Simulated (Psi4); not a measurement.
# Be2H2Cl2 ((ClBe-mu-H)2) at wB97X-D3(BJ)/def2-TZVPPD (density fitting)

Aim: the energy change on altering one bond length of Be2H2Cl2 ((ClBe-mu-H)2) at wB97X-D3(BJ)/def2-TZVPPD (density fitting), from 2 runs. 

The calculation is run with Psi4 1.11.

2 further runs of the same task are left out: 2 set aside as unsound or not needed.

## 1. The system as given

Be2H2Cl2: 6 atoms, total charge 0, spin state singlet. Geometry: a GFN2-xTB relaxation, a rough one for these elements and not checked as a minimum.

Bond lengths: Be1–Cl2 1.786 Å, Be4–Cl5 1.788 Å, Be1–H3 1.472 Å, H3–Be4 1.485 Å, Be1–H6 1.485 Å, Be4–H6 1.472 Å. Angles: Be1–H3–Be4 86.1°, Be1–H6–Be4 86.1°, Cl2–Be1–H3 133.3°, Cl2–Be1–H6 132.7°, Cl5–Be4–H6 133.4°, H3–Be4–Cl5 132.7°, H3–Be1–H6 93.9°, H3–Be4–H6 93.9°.

## 2. The energy at wB97X-D3(BJ)/def2-TZVPPD (density fitting)

be2cl2h2.json

```json
{
 "schema_name": "qcschema_input",
 "schema_version": 1,
 "molecule": {
  "schema_name": "qcschema_molecule",
  "schema_version": 2,
  "symbols": ["Be", "Cl", "H", "Be", "Cl", "H"],
  "geometry": [0.26223729, 0.73846717, -1.73900157, 0.75672193, 2.03049182, -4.81776227, -1.79516423, 0.96633035, 0.11965746, -0.26100897, -0.73805144, 1.73843465, -0.75999116, -2.03446025, 4.81747881, 1.79720513, -0.96277767, -0.11882598],
  "molecular_charge": 0,
  "molecular_multiplicity": 1
 },
 "driver": "energy",
 "model": {
  "method": "wb97x-d3bj",
  "basis": "def2-TZVPPD"
 },
 "keywords": {}
}
```

Started as:

```
$ psi4 --qcschema be2cl2h2.json -n 1 --memory 1600MB
```

stdout:

```text
[...]
  Running in c1 symmetry.
[...]
  Nuclear repulsion =  108.711295754385475
[...]
  Multiplicity = 1
[...]
  Nalpha       = 22
  Nbeta        = 22
[...]
    Number of basis functions: 180
[...]
   @DF-RKS iter   1:  -951.27967860540662   -7.57862e-01   2.33142e-03 ADIIS/DIIS
[...]
   @DF-RKS iter   7:  -951.33041932989943   -1.00422e-07   2.68199e-07 DIIS
[...]
    Orbital Energies [Eh]
    ---------------------
    Doubly Occupied:
       1A   -101.508453     2A   -101.508367     3A     -9.550892
       4A     -9.550780     5A     -7.301290     6A     -7.301185
       7A     -7.299287     8A     -7.299174     9A     -7.298275
      10A     -7.298164    11A     -4.190721    12A     -4.190190
      13A     -0.947331    14A     -0.947018    15A     -0.619772
      16A     -0.510398    17A     -0.502055    18A     -0.494896
      19A     -0.448581    20A     -0.446234    21A     -0.445747
      22A     -0.413472
[...]
  @DF-RKS Final Energy:  -951.33041932989943
   => Energetics <=
    Nuclear Repulsion Energy =            108.7112957543854748
    One-Electron Energy =               -1527.7638176912569179
    Two-Electron Energy =                 514.8030306821618751
    DFT Exchange-Correlation Energy =     -47.0671953706650470
    Empirical Dispersion Energy =          -0.0137327045248016
    VV10 Nonlocal Energy =                  0.0000000000000000
    Total Energy =                       -951.3304193298994278
[...]
 Multipole Moments:
 ------------------------------------------------------------------------------------
     Multipole            Electronic (a.u.)      Nuclear  (a.u.)        Total (a.u.)
 ------------------------------------------------------------------------------------
 L = 1.  Multiply by 2.5417464519 to convert [e a0] to [Debye]
 Dipole X            :          0.0008467            0.0008624            0.0017091
 Dipole Y            :         -0.0003479            0.0020299            0.0016820
 Dipole Z            :         -0.0027064            0.0006808           -0.0020255
 Magnitude           :                                                    0.0031389
[...]
```

The result, in JSON:

```text
{
 "driver": "energy",
 "model": {
  "method": "wb97x-d3bj",
  "basis": "def2-TZVPPD"
 },
 "success": true,
 "return_result": -951.3304193298994,
 "properties": {
  "calcinfo_nbasis": 180,
  "calcinfo_nmo": 180,
  "calcinfo_nalpha": 22,
  "calcinfo_nbeta": 22,
  "calcinfo_natom": 6,
  "nuclear_repulsion_energy": 108.71129575438547,
  "return_energy": -951.3304193298994,
  "scf_one_electron_energy": -1527.763817691257,
  "scf_two_electron_energy": 514.8030306821619,
  "scf_xc_energy": -47.06719537066505,
  "scf_dispersion_correction_energy": -0.013732704524801641,
  "scf_dipole_moment": [0.001709091076913194, 0.0016819797667957381, -0.002025543581909997],
  "scf_total_energy": -951.3304193298994,
  "scf_iterations": 7
 }
}
```

Run time: 13 s. Hardware: 1 thread of Intel Xeon Platinum 8259CL at 2.50GHz (Skylake/Cascade Lake), shared host; peak memory 0.98 GiB.

## 3. The distorted shape at the same level

job.json

```json
{
 "schema_name": "qcschema_input",
 "schema_version": 1,
 "molecule": {
  "schema_name": "qcschema_molecule",
  "schema_version": 2,
  "symbols": ["Be", "Cl", "H", "Be", "Cl", "H"],
  "geometry": [-0.08389628, -0.16593685, 0.4160988, 0.75672193, 2.03049182, -4.81776227, -2.1412978, 0.06192633, 2.27475782, -0.60714255, -1.64245546, 3.89353502, -1.10612473, -2.93886427, 6.97257917, 1.45107156, -1.86718169, 2.03627439],
  "molecular_charge": 0,
  "molecular_multiplicity": 1
 },
 "driver": "energy",
 "model": {
  "method": "wb97x-d3bj",
  "basis": "def2-TZVPPD"
 },
 "keywords": {}
}
```

Started as:

```
$ psi4 --qcschema job.json -n 1 --memory 1600MB
```

stdout:

```text
[...]
  Running in c1 symmetry.
[...]
  Nuclear repulsion =   91.371777183671270
[...]
  Multiplicity = 1
[...]
  Nalpha       = 22
  Nbeta        = 22
[...]
    Number of basis functions: 180
[...]
   @DF-RKS iter   1:  -951.09188099789742   -8.99319e-01   2.74580e-03 ADIIS/DIIS
[...]
   @DF-RKS iter   9:  -951.20149288176799   -8.80940e-08   1.78386e-07 DIIS
[...]
    Orbital Energies [Eh]
    ---------------------
    Doubly Occupied:
       1A   -101.539498     2A   -101.445681     3A     -9.581549
       4A     -9.482467     5A     -7.332041     6A     -7.329916
       7A     -7.328929     8A     -7.235562     9A     -7.229723
      10A     -7.229589    11A     -4.313792    12A     -4.237828
      13A     -0.976839    14A     -0.843519    15A     -0.675920
      16A     -0.537319    17A     -0.534555    18A     -0.475783
      19A     -0.461257    20A     -0.376078    21A     -0.357867
      22A     -0.357474
[...]
  @DF-RKS Final Energy:  -951.20149288176799
   => Energetics <=
    Nuclear Repulsion Energy =             91.3717771836712700
    One-Electron Energy =               -1493.2756806174875237
    Two-Electron Energy =                 497.6737438319862576
    DFT Exchange-Correlation Energy =     -46.9603619889143928
    Empirical Dispersion Energy =          -0.0109712910237002
    VV10 Nonlocal Energy =                  0.0000000000000000
    Total Energy =                       -951.2014928817679902
[...]
 Multipole Moments:
 ------------------------------------------------------------------------------------
     Multipole            Electronic (a.u.)      Nuclear  (a.u.)        Total (a.u.)
 ------------------------------------------------------------------------------------
 L = 1.  Multiply by 2.5417464519 to convert [e a0] to [Debye]
 Dipole X            :         -0.3252105           -0.0337913           -0.3590017
 Dipole Y            :         -0.8631428           -0.0885159           -0.9516586
 Dipole Z            :          2.0487355            0.2164419            2.2651774
 Magnitude           :                                                    2.4830556
[...]
```

The result, in JSON:

```text
{
 "driver": "energy",
 "model": {
  "method": "wb97x-d3bj",
  "basis": "def2-TZVPPD"
 },
 "success": true,
 "return_result": -951.201492881768,
 "properties": {
  "calcinfo_nbasis": 180,
  "calcinfo_nmo": 180,
  "calcinfo_nalpha": 22,
  "calcinfo_nbeta": 22,
  "calcinfo_natom": 6,
  "nuclear_repulsion_energy": 91.37177718367127,
  "return_energy": -951.201492881768,
  "scf_one_electron_energy": -1493.2756806174875,
  "scf_two_electron_energy": 497.67374383198626,
  "scf_xc_energy": -46.96036198891439,
  "scf_dispersion_correction_energy": -0.010971291023700157,
  "scf_dipole_moment": [-0.3590017390499072, -0.9516586217573983, 2.2651774050568383],
  "scf_total_energy": -951.201492881768,
  "scf_iterations": 9
 }
}
```

Wall time 14 s (1 thread of Intel Xeon Platinum 8259CL at 2.50GHz (Skylake/Cascade Lake), shared host); peak memory 0.94 GiB.

## 4. Summary of results

At wB97X-D3(BJ)/def2-TZVPPD (density fitting):

| quantity | value |
| --- | --- |
| first shape: total energy | -951.33042 Eh |
| first shape: dipole moment | 0.01 D |
| first shape: HOMO energy | -11.25 eV |
| first shape: LUMO energy | -0.45 eV |
| first shape: HOMO–LUMO gap | 10.80 eV |
| first shape: dispersion energy | -36.06 kJ/mol |
| distorted shape: total energy | -951.20149 Eh |
| distorted shape: dipole moment | 6.31 D |
| distorted shape: HOMO energy | -9.73 eV |
| distorted shape: LUMO energy | -1.85 eV |
| distorted shape: HOMO–LUMO gap | 7.87 eV |
| distorted shape: dispersion energy | -28.81 kJ/mol |
| energy change with the Be1–Cl2 bond stretched from 1.786 to 3.036 Å | 3.508 eV |

In words: With the Be1–Cl2 bond stretched from 1.786 to 3.036 Å the energy rises by 3.51 eV (338 kJ/mol). The first shape isn't relaxed at this level, so the change isn't measured from a minimum.
